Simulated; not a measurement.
# SiRuCl: from a guess to a relaxed structure, part 3 of 4

Where does this trial cell of SiRuCl go when cell and atoms are let free?

DFT PBE, scalar-relativistic, plane waves, PAW.

### 4 Coarse relaxation, continued

The end of the coarse run is made exact in the group found at a tolerance of 0.06 Å and reduced to its primitive cell.

Input file input.yaml:

```yaml
crystal:
  lattice:
    - [4.4416862706, 0.0, 0.0]
    - [-2.2208431353, 3.846613146, 0.0]
    - [0.0, 0.0, 5.6669241454]
  atoms:
    - { symbol: Si, position: [0.3333333333, 0.6666666667, 0.75] }
    - { symbol: Si, position: [0.6666666667, 0.3333333333, 0.25] }
    - { symbol: Ru, position: [0.0, 0.0, 0.0], spin: 1.28 }
    - { symbol: Ru, position: [0.0, 0.0, 0.5], spin: 1.28 }
    - { symbol: Cl, position: [0.3333333333, 0.6666666667, 0.25] }
    - { symbol: Cl, position: [0.6666666667, 0.3333333333, 0.75] }
basis:
  ecutwfc: 420
kpoints:
  mp_grid: { grid: [6, 6, 4] }
hamiltonian:
  xc: pbe
scf:
  occupations: { method: gaussian, width: 0.1 }
  lower_state_search: "off"
output:
  forces: true
  stress: true
  eigenvalues: true
  populations: true
magnetization:
  spin_polarized: true
relax:
  adjacent_minimum: "off"
  f_tol: 0.04
  max_steps: 70
  cell: { stress_tol: 0.4 }
```

Command:

```
dft run input.yaml --threads 1 --pin off --max-ram 2560MiB --backend cpu --events-out ev --progress --plain --runs-dir out
```

The log of the run:

```text
Warning: RAYON_NUM_THREADS=1 ignored (pool sized by the plan → 1); use --threads N
Engine: dft, aarch64-unknown-linux-gnu
Pseudopotentials: kind: paw
Pseudopotential: Si, paw, valence charge 4, recommended cutoff 420 eV (normal), Si.paw
Pseudopotential: Ru, paw, valence charge 16, recommended cutoff 420 eV (normal), Ru.paw
Pseudopotential: Cl, paw, valence charge 7, recommended cutoff 420 eV (normal), Cl.paw
Functional definition: PBE
  parameter kappa = 0.804
  parameter beta = 0.06672455060314922
  exchange = pbe_x(kappa = kappa, mu = beta*pi^2/3)
  correlation = pbe_c(beta = beta)
Crystal: 6 atoms, lattice volume = 96.822 Å³
Basis set: ecut = 420 eV, 1885 PW (Γ), exchange–correlation on 60×60×80 points (8 copies of the dense FFT grid, shifted against one another)
Bands: 35, of which v1, the nominal top of the filled ones, is band 27 counted from 1 (26 counted from 0)
Symmetry: 24 space group operations
Space group: P63/mmc (ITA 194), of the structure as read, at distance tolerance 4.6e-5 Å
Magnetic group: BNS 194.263 (UNI 1493), of the structure as read, at distance tolerance 4.6e-5 Å
k-points: 21 of 144
Non-local potential: Si, projectors of the file, l = 0: 2, l = 1: 2, l = 2: 2
Non-local potential: Ru, projectors of the file, l = 0: 3, l = 1: 2, l = 2: 2, l = 3: 1
Non-local potential: Cl, projectors of the file, l = 0: 2, l = 1: 2, l = 2: 2
PAW form: soft (Blöchl's): semilocal exchange-correlation on the pseudo side does not see the compensation charge
PAW one-centre angular grid: Si, 110 points (default); XC on 64 Gauss nodes
PAW one-centre angular grid: Ru, 590 points (default); XC on 64 Gauss nodes
PAW one-centre angular grid: Cl, 110 points (default); XC on 64 Gauss nodes
Initial density: superposition of atomic densities (chi_scale 0.1, normalization cell, long waves kept (reshape's long-wave potential 0.01 eV rms))
Starting moments: Σ|m| = 2.56 μB on 2 of 6 sites
Initial wavefunctions: pseudopotential atomic-orbital guess
Functional: x = pbe(κ = 0.804, μ = 0.2195149727645171), c = pbe(β = 0.06672455060314922)
SCF iter   1: F=—  HF=-15183.182974 eV  |F-HF|=—  |Δ(HF+E_count)|=         —  Δρ=5.59e-2 (↑3.22e-2 ↓5.59e-2)  dr2=1.49e1  dr2_m=3.48e-1  M=1.714 μB ∫|m|=1.799 μB  β_m=0.30  ethr=3.10e-3  ⟨swp⟩=6.1  Hψ=5698  notcnv=0
preconditioner: auto → Kerker (q_TF=auto, 2.475 Å⁻¹)  [metal: Δε(μ)=0.008 eV  Ē_g=7.171 eV  σ=0.100 eV  W_gap=0.04  n_scr=22 (ndim 8)  ℏωp=23.3 eV  f_vac=0.000  D(μ)=5.89/eV (n_scr^D=58)]
spin=Collinear: Kerker preconditioning applied to the charge; magnetization (m = ρ↑ − ρ↓) channel mixes plain (no charge-response kernel on spin).
SCF iter   2: F=—  HF=-15181.368948 eV  |F-HF|=—  |Δ(HF+E_count)|=    1.81e0  Δρ=2.17e-2 (↑2.17e-2 ↓1.93e-2)  dr2=2.01e0  dr2_m=1.31e-1  M=1.927 μB ∫|m|=2.096 μB  β_m=0.30  ethr=3.10e-3  ⟨swp⟩=2.6  Hψ=2724  notcnv=0  defer=61
SCF iter   3: F=—  HF=-15181.051763 eV  |F-HF|=—  |Δ(HF+E_count)|=   3.17e-1  Δρ=1.48e-2 (↑1.48e-2 ↓1.19e-2)  dr2=5.84e-1  dr2_m=6.73e-2  M=2.056 μB ∫|m|=2.239 μB  β_m=0.30  ethr=3.10e-3  ⟨swp⟩=1.7  Hψ=1782  notcnv=0  defer=61
SCF iter   4: F=—  HF=-15180.934157 eV  |F-HF|=—  |Δ(HF+E_count)|=   1.18e-1  Δρ=8.29e-3 (↑7.11e-3 ↓8.29e-3)  dr2=6.14e-2  dr2_m=3.80e-2  M=2.157 μB ∫|m|=2.336 μB  β_m=1.00  ethr=1.08e-3  ⟨swp⟩=2.1  Hψ=2458  notcnv=0  defer=63
SCF iter   5: F=—  HF=-15180.965671 eV  |F-HF|=—  |Δ(HF+E_count)|=   3.15e-2  Δρ=6.56e-3 (↑2.32e-3 ↓6.56e-3)  dr2=5.16e-2  dr2_m=1.25e-2  M=2.341 μB ∫|m|=2.574 μB  β_m=1.00  ethr=1.14e-4  ⟨swp⟩=2.7  Hψ=2885  notcnv=0  defer=58
SCF iter   6: F=—  HF=-15180.968497 eV  |F-HF|=—  |Δ(HF+E_count)|=   2.83e-3  Δρ=3.01e-3 (↑1.59e-3 ↓3.01e-3)  dr2=4.04e-3  dr2_m=2.27e-3  M=2.418 μB ∫|m|=2.677 μB  β_m=1.00  ethr=9.55e-5  ⟨swp⟩=2.4  Hψ=2056  notcnv=0  defer=58
SCF iter   7: F=—  HF=-15180.972752 eV  |F-HF|=—  |Δ(HF+E_count)|=   4.26e-3  Δρ=1.17e-3 (↑1.17e-3 ↓6.54e-4)  dr2=4.90e-3  dr2_m=2.35e-4  M=2.435 μB ∫|m|=2.710 μB  β_m=0.30  ethr=7.48e-6  ⟨swp⟩=2.0  Hψ=2337  notcnv=0  defer=58
Mixer restart at iter 7: flushing history
spin-set hold released at iteration 7 (site moments contracting): the magnetisation degrees of freedom join the quasi-Newton model from the next iteration; the mixer history was flushed
SCF iter   8: F=—  HF=-15180.974921 eV  |F-HF|=—  |Δ(HF+E_count)|=   2.17e-3  Δρ=9.03e-4 (↑7.41e-4 ↓9.03e-4)  dr2=6.28e-4  dr2_m=4.94e-4  M=2.459 μB ∫|m|=2.735 μB  β_m=0.49  ethr=7.48e-6  ⟨swp⟩=1.6  Hψ=1477  notcnv=0  defer=58
SCF iter   9: F=—  HF=-15180.977237 eV  |F-HF|=—  |Δ(HF+E_count)|=   2.32e-3  Δρ=8.22e-4 (↑6.29e-4 ↓8.22e-4)  dr2=1.36e-4  dr2_m=4.41e-4  M=2.479 μB ∫|m|=2.758 μB  β_m=0.67  ethr=1.16e-6  ⟨swp⟩=2.3  Hψ=2317  notcnv=0  defer=58
SCF iter  10: F=—  HF=-15180.978446 eV  |F-HF|=—  |Δ(HF+E_count)|=   1.21e-3  Δρ=6.62e-4 (↑3.00e-4 ↓6.62e-4)  dr2=2.26e-4  dr2_m=1.83e-4  M=2.515 μB ∫|m|=2.800 μB  β_m=0.87  ethr=2.52e-7  ⟨swp⟩=2.0  Hψ=2592  notcnv=0  defer=58
SCF iter  11: F=—  HF=-15180.978593 eV  |F-HF|=—  |Δ(HF+E_count)|=   1.47e-4  Δρ=6.57e-5 (↑5.19e-5 ↓6.57e-5)  dr2=6.65e-6  dr2_m=2.17e-6  M=2.539 μB ∫|m|=2.829 μB  β_m=0.92  ethr=2.52e-7  ⟨swp⟩=2.0  Hψ=2590  notcnv=0  defer=58
SCF iter  12: F=—  HF=-15180.978580 eV  |F-HF|=—  |Δ(HF+E_count)|=   1.33e-5  Δρ=2.15e-5 (↑9.93e-6 ↓2.15e-5)  dr2=7.27e-7  dr2_m=1.55e-7  M=2.541 μB ∫|m|=2.832 μB  β_m=0.96  ethr=1.23e-8  ⟨swp⟩=2.3  Hψ=2152  notcnv=0  defer=59
iter 13 did not close the SCF: its close was put off until two iterations running show no level that it waits for move by more than its bar (scf_convergence_deferred on its scf_iter line)
SCF iter  13: F=-15180.978580 eV  HF=-15180.978580 eV  |F-HF|=4.60e-9  |Δ(HF+E_count)|=   1.12e-7  Δρ=3.13e-6 (↑2.00e-6 ↓3.13e-6)  dr2=1.41e-8  dr2_m=2.44e-9  M=2.541 μB ∫|m|=2.832 μB  β_m=0.98  ethr=1.85e-10  ⟨swp⟩=8.8  Hψ=6475  notcnv=0
iter 14 did not close the SCF: its close was put off until two iterations running show no level that it waits for move by more than its bar (scf_convergence_deferred on its scf_iter line)
SCF iter  14: F=-15180.978580 eV  HF=-15180.978580 eV  |F-HF|=7.82e-11  |Δ(HF+E_count)|=   4.43e-9  Δρ=5.35e-7 (↑2.47e-7 ↓5.35e-7)  dr2=2.19e-10  dr2_m=6.70e-11  M=2.541 μB ∫|m|=2.832 μB  β_m=0.99  ethr=2.60e-11  ⟨swp⟩=1.5  Hψ=4285  notcnv=0
SCF iter  15: F=-15180.978580 eV  HF=-15180.978580 eV  |F-HF|=7.28e-12  |Δ(HF+E_count)|=  1.64e-10  Δρ=7.58e-8 (↑7.58e-8 ↓6.24e-8)  dr2=1.28e-11  dr2_m=2.02e-12  M=2.541 μB ∫|m|=2.832 μB  ethr=1.00e-12  ⟨swp⟩=1.0  Hψ=4223  notcnv=0
SCF 1 converged in 15 iterations: F = -15180.978580 eV  dr2 = 1.28e-11
relax step   1: F+E_penalty+E_count = -15180.97857985 eV  Δ(F+E_penalty+E_count) = +0.000e0 eV  max|allowed force component| = 2.159e-16 eV/Å  Δτ_max = 0.0000 Å  P = +0.612 GPa  Ω = 96.822 Å³  (15 SCF iters, dr2 threshold 1.00e-7 eV, accepted)
[... 15 lines left out ...]
relax step   2: F+E_penalty+E_count = -15181.00245949 eV  Δ(F+E_penalty+E_count) = -2.388e-2 eV  max|allowed force component| = 4.811e-16 eV/Å  Δτ_max = 0.0000 Å  P = +0.853 GPa  Ω = 97.086 Å³  energy of the carried Pulay correction = -4.265e-5 eV  (7 SCF iters, dr2 threshold 6.00e-7 eV, accepted)
[... 15 lines left out ...]
relax step   3: F+E_penalty+E_count = -15181.01926875 eV  Δ(F+E_penalty+E_count) = -1.681e-2 eV  max|allowed force component| = 1.480e-16 eV/Å  Δτ_max = 0.0000 Å  P = -0.676 GPa  Ω = 102.243 Å³  energy of the carried Pulay correction = -8.691e-4 eV  (8 SCF iters, dr2 threshold 6.00e-7 eV, accepted)
[... 13 lines left out ...]
relax step   4: F+E_penalty+E_count = -15181.04173264 eV  Δ(F+E_penalty+E_count) = -2.246e-2 eV  max|allowed force component| = 2.961e-16 eV/Å  Δτ_max = 0.0000 Å  P = +0.005 GPa  Ω = 100.015 Å³  energy of the carried Pulay correction = -5.174e-4 eV  (7 SCF iters, dr2 threshold 6.00e-7 eV, accepted)
[... 11 lines left out ...]
relax step   5: F+E_penalty+E_count = -15181.04233957 eV  Δ(F+E_penalty+E_count) = -6.069e-4 eV  max|allowed force component| = 5.181e-16 eV/Å  Δτ_max = 0.0000 Å  P = +0.013 GPa  Ω = 100.015 Å³  stress off target by 1.19e-1 GPa  SCF on the basis re-selected at this cell (its energy is not comparable with the rows above)  (5 SCF iters)
basis re-selected at this cell: Δ(F+E_penalty+E_count) = -6.069e-4 eV, ΔP = +0.008 GPa vs the last step (what re-selecting the basis moved, of the pressure what is left beyond the Pulay correction that the steps carried, after the strain that the cell walked since its last selection, with what the two solves' SCF thresholds leave and, on support functions, any second-order correction that the steps lacked; it is no measure of the basis error at this ecutwfc). The dense FFT grid was sized anew with the basis: this SCF ran on 32×32×40 points, the steps before it on 30×30×40, so part of this shift can come from that change (see relax.cell in the input reference). This SCF's stress stands 1.19e-1 GPa from its target on what of the cell is left free (relax.cell.stress_tol is 4.00e-1 GPa) and its largest allowed force component is 5.18e-16 eV/Å (relax.f_tol is 4.00e-2 eV/Å): within both
SCF converged after 5 iterations
Magnetization: 3.3611 μB (28.6805 up, 25.3195 down)
Absolute magnetization: 3.4936 μB (∫|ρ↑−ρ↓|, with the PAW one-centre terms)
Spin contamination: 0.0794 ħ² per cell (⟨S²⟩ above its minimum at these occupations)
Per-site moments (μB) at R_I (Å): [(-0.006689973505366475, 1.0942370305644102), (-0.0066899735053665, 1.0942370305644102), (1.4370596574175372, 1.128314827513683), (1.4370596574175376, 1.128314827513683), (0.12378459075201217, 1.0942370305644102), (0.12378459075201198, 1.0942370305644102)]
Free energy (F): -15181.042340 eV
Harris-Foulkes:  -15181.042340 eV  (|F-HF|=1.75e-10)
Internal energy: -15181.006891 eV  (E = F + TS)
E sigma→0 (E₀):  -15181.024616 eV
Entropy (-TS):   -0.035448 eV (-5.908 meV/atom)
Fermi energy:    12.358537 eV
--- Per-component energies (eV) ---
  E_band       = -327.613055
  E_kinetic    = 1429.825972
  E_local      = -4480.751897  (includes V_loc(G=0)·N_el)
  E_nonlocal   = 806.203470
  E_hartree    = 1586.105077
  E_xc         = -701.663285
  E_vxc        = -810.239283  (∫ρ·V_xc dr)
  E_paw        = -9266.431680  (= ΣΔE_a)
  E_vpaw       = -444.862221  (= ΣTr[D̂ρ^β])
  E_aug_tail   = -0.000130  (compensation charges beyond the density's cutoff)
  E_ewald      = -4554.294417
  E_smearing   = -0.035448  (= −TS)
  E_closure    = -0.000000  (closes the sum)
  Σ components = -15181.042340   (vs F -15181.042340, Δ=0.00e0)
--- Forces (eV/Å), atoms counted from 1 ---
  atom   1  Si    -0.00000000    -0.00000000     0.00000000
  atom   2  Si     0.00000000     0.00000000    -0.00000000
  atom   3  Ru     0.00000000     0.00000000    -0.00000000
  atom   4  Ru     0.00000000     0.00000000     0.00000000
  atom   5  Cl     0.00000000    -0.00000000    -0.00000000
  atom   6  Cl     0.00000000     0.00000000     0.00000000
  max |Σ_I F_I| component: 4.63e-17 eV/Å
--- Stress (GPa, compression-positive) ---
        0.078455       0.000000       0.000000
       -0.000000       0.078455      -0.000000
        0.000000      -0.000000      -0.119000
  P = ⅓ Tr σ = 0.0126 GPa (0.126 kbar)
--- Band table (eV; the first three rows and the last of 42) ---
  k-point 0 ↑: bands = ["-60.3286", "-60.2823", "-30.6630", "-30.3665", "-30.3665", "-30.3176", "-30.3176", "-30.2071", "-5.6124", "-4.8021", "4.1958", "5.1741", "5.1741", "5.5149", "5.7341", "6.7247", "6.7247", "7.1511", "8.4179", "8.4179", "8.5497", "10.3152", "10.3152", "11.6821", "11.6821", "11.7395", "11.7395", "11.8855", "11.8855", "12.8181", "15.5224", "15.5326", "15.9968", "15.9968", "16.2536"]
[... 3 lines left out ...]
--- Relaxed structure (4 steps of the walk, 4 accepted, 1 SCFs on fresh bases) ---
  F+E_penalty+E_count = -15181.04233957 eV   max|allowed force component| = 5.181e-16 eV/Å   (the final SCF, on the basis selected at the relaxed cell)
  cell:  # Å, volume = 100.0145 Å³
    - [4.594603957480867, 0.0, 0.0]
    - [-2.2973019787404336, 3.9790437475069482, 0.0]
    - [0.0, 0.0, 5.470617345520886]
  atoms:
    - { symbol: Si, position: [0.33333333333333326, 0.6666666666666665, 0.75] }
    - { symbol: Si, position: [0.6666666666666665, 0.33333333333333326, 0.25] }
    - { symbol: Ru, position: [-2.697314009994399e-34, -6.035999607829605e-34, 4.728683669611231e-35] }
    - { symbol: Ru, position: [-2.120921280074798e-34, -5.118082616777177e-34, 0.5] }
    - { symbol: Cl, position: [0.33333333333333326, 0.6666666666666665, 0.25] }
    - { symbol: Cl, position: [0.6666666666666665, 0.33333333333333326, 0.75] }
--- Löwdin populations: 6 sites ---
  site symbol       q [e]    m [muB]
     0     Si      3.9145    -0.0328
     1     Si      3.9145    -0.0328
     2     Ru     15.9039     1.5885
     3     Ru     15.9039     1.5885
     4     Cl      6.9615     0.1291
     5     Cl      6.9615     0.1291
  spilling = 0.008152 (of n_electrons = 54.000000)
```

Wall time 52 s (1 thread of Arm Neoverse V1, shared host); peak memory 0.44 GiB.

Step by step:

| step | E - E(step 1) (eV/cell) | largest force component (eV/Å) | pressure (GPa) | volume (Å³) |
| --- | --- | --- | --- | --- |
| 1 | 0.0000 | 0.0000 | 0.61 | 96.82 |
| 2 | -0.0239 | 0.0000 | 0.85 | 97.09 |
| 3 | -0.0407 | 0.0000 | -0.68 | 102.24 |
| 4 | -0.0632 | 0.0000 | 0.00 | 100.01 |
| 5 | -0.0638 | 0.0000 | 0.01 | 100.01 |

Step 1 is the start. Step 5 repeats the geometry before it on a plane-wave basis chosen anew for that cell, so its energy need not be comparable with the rows above.

|  | before | after | change |
| --- | --- | --- | --- |
| a (Å) | 4.442 | 4.595 | +3.4 % |
| b (Å) | 4.442 | 4.595 | +3.4 % |
| c (Å) | 5.667 | 5.471 | -3.5 % |
| volume (Å³/atom) | 16.14 | 16.67 | +3.3 % |
| shortest distance (Å) | 2.564 | 2.653 | +3.4 % |
| space group (0.01 Å) | P6_3/mmc | P6_3/mmc | same |

The run keeps the 24 symmetry operations of the start, so it could not have lowered the symmetry.

Site by site:

```csv
atom,moment in the atom's sphere (μB),Löwdin electrons
Si1,-0.01,3.91
Si2,-0.01,3.91
Ru3,1.44,15.90
Ru4,1.44,15.90
Cl5,0.12,6.96
Cl6,0.12,6.96
```

The Löwdin counts miss 0.44 of the 54 electrons, which the atomic orbitals do not span, so they are no charges.

[end of part 3 of 4]
